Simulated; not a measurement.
## C3H8Si, SMILES CC(C)[SiH]: vertical energies of changing the electron count, step by step

Computed with the Python package of the program (0.2.0).

Notebook, run cell by cell (the value of a cell's last expression is shown):

**Cell 1**
```python
import dft
from ase import Atoms
```

**Cell 2**
```python
def total_energy(molecule, charge=0, unpaired=0):
    calc = (
        molecule.calculation()
        .basis(gaussian="def2-SVPD")
        .functional("PBE0", dispersion="d3bj")
    )
    if charge:
        calc = calc.charge(charge)
    if unpaired:
        calc = calc.spin("collinear", total=unpaired)
    return calc.run(threads=1, backend="cpu").report["free_energy_ev"]
```

**Cell 3**
```python
atoms = Atoms(["C", "C", "C", "Si", "H", "H", "H", "H", "H", "H", "H", "H"], positions=[
    [-0.1116, 0.7943, -1.0168],
    [-0.0365, -0.4979, -0.2828],
    [0.873, -0.3241, 0.9061],
    [-1.6365, -1.2368, 0.1824],
    [-0.7691, 0.7264, -1.95],
    [-0.6219, 1.626, -0.4021],
    [0.852, 1.2071, -1.3345],
    [0.4765, -1.1941, -0.9741],
    [0.5045, 0.4006, 1.6932],
    [1.0726, -1.2778, 1.4582],
    [1.874, 0.048, 0.6186],
    [-2.3999, -0.3268, 1.1359],
])
geometry = dft.Crystal.molecule_from_ase(atoms)

# total-energy differences at one geometry
parent = total_energy(geometry, 0, 0)
cation = total_energy(geometry, 1, 1)
print(f"E(N)   = {parent:.5f} eV")
print(f"E(N-1) = {cation:.5f} eV  (1 unpaired)")
print(f"vertical ionisation energy {cation - parent:.3f} eV")
anion = total_energy(geometry, -1, 1)
print(f"E(N+1) = {anion:.5f} eV  (1 unpaired)")
print(f"vertical electron affinity {parent - anion:.3f} eV" + ("" if anion < parent else " (unbound in this basis)"))
print(f"fundamental gap IP - EA = {cation + anion - 2 * parent:.3f} eV")
```
Output:
```text
E(N)   = -11105.12041 eV
E(N-1) = -11097.34511 eV  (1 unpaired)
vertical ionisation energy 7.775 eV
E(N+1) = -11105.87397 eV  (1 unpaired)
vertical electron affinity 0.754 eV
fundamental gap IP - EA = 7.022 eV
```

At this unrelaxed geometry removing an electron costs 7.78 eV and adding one releases 0.75 eV.

What to keep in mind:
- Total energies depend on the basis set; only differences at equal settings carry meaning.
- The geometry is a force-field or estimated start, not a minimum of this method, and the basis set is short of its limit. All parts are taken at fixed geometry, without zero-point energy. At an unrelaxed start these energies can be a whole eV from those at the minimum, and a small affinity can change sign.

Timing: 4 timed runs behind this (inputs of 12 atoms) needed 3.8 to 20 s of wall time each, on one thread of Arm Neoverse V2. The hosts were shared with other jobs. The program was a development build.
